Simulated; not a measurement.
# Zr7Ge: the cost of one run

Computed with an electronic-structure code (DFT PBE, scalar-relativistic, plane waves, PAW, unless a step's input says otherwise).

4 further runs of the same task are left out: 1 that didn't finish, 3 set aside as unsound or not needed.

**1. The starting structure**

Symmetry: P-43m, No. 215, cubic system. The conventional cell has a = 5.501 Å, b = 5.501 Å, c = 5.501 Å, α = 90.00°, β = 90.00°, γ = 90.00°. Si (site symmetry 3m) is surrounded by 3 Si at 2.37 Å and 1 Ge at 2.41 Å. Si (site symmetry -42m) is surrounded by 4 Si at 2.37 Å. Ge (site symmetry -43m) has 4 Si at 2.41 Å as nearest neighbours.

Coordinates:

```cif
data_structure
_symmetry_space_group_name_H-M 'P-43m'
_symmetry_Int_Tables_number 215
_cell_length_a 5.5007
_cell_length_b 5.5007
_cell_length_c 5.5007
_cell_angle_alpha 90.000
_cell_angle_beta 90.000
_cell_angle_gamma 90.000
_cell_volume 166.44
loop_
_atom_site_label
_atom_site_type_symbol
_atom_site_symmetry_multiplicity
_atom_site_Wyckoff_symbol
_atom_site_fract_x
_atom_site_fract_y
_atom_site_fract_z
_atom_site_occupancy
Si1 Si 4 e 0.25290 0.25290 0.25290 1
Si2 Si 3 c 0.00000 0.50000 0.50000 1
Ge1 Ge 1 a 0.00000 0.00000 0.00000 1
```

It goes back to an entry of the Materials Project, which need not be the stable form.

This cell was relaxed beforehand with the same method: volume 20.80 Å³/atom, gap on the mesh 0.42 eV.

**2. Si → Zr: the starting cell**

Zr7Ge starts from the relaxed positions of Si7Ge, with all lengths scaled by 1.315, a guess from tabulated radii.

**3. A first look at the start (Zr7Ge)**

input.yaml reads:

```yaml
crystal:
  lattice:
    - [7.2342909848, 0.0, 0.0]
    - [0.0, 7.2342909848, 0.0]
    - [0.0, 0.0, 7.2342909848]
  atoms:
    - { symbol: Zr, position: [0.2528964932, 0.2528964932, 0.2528964932] }
    - { symbol: Zr, position: [0.0, 0.5, 0.5] }
    - { symbol: Zr, position: [0.5, 0.5, 0.0] }
    - { symbol: Zr, position: [0.5, 0.0, 0.5] }
    - { symbol: Zr, position: [0.7471035068, 0.2528964932, 0.7471035068] }
    - { symbol: Zr, position: [0.7471035068, 0.7471035068, 0.2528964932] }
    - { symbol: Zr, position: [0.2528964932, 0.7471035068, 0.7471035068] }
    - { symbol: Ge, position: [0.0, 0.0, 0.0] }
basis:
  ecutwfc: 420
kpoints:
  mp_grid: { grid: [4, 4, 4] }
hamiltonian:
  xc: pbe
scf:
  occupations: { method: gaussian, width: 0.1 }
output:
  forces: true
  stress: true
  eigenvalues: true
```

Started as:

```sh
$ dft run input.yaml --threads 2 --pin off --max-ram 5120MiB --backend cpu --events-out ev --progress --plain --runs-dir out
```

**Question.** How long does this run take on 2 threads of Intel Xeon 6975P-C (Granite Rapids), shared host, and how much memory does it need?

About 6.1 s, with a peak of 0.72 GiB.
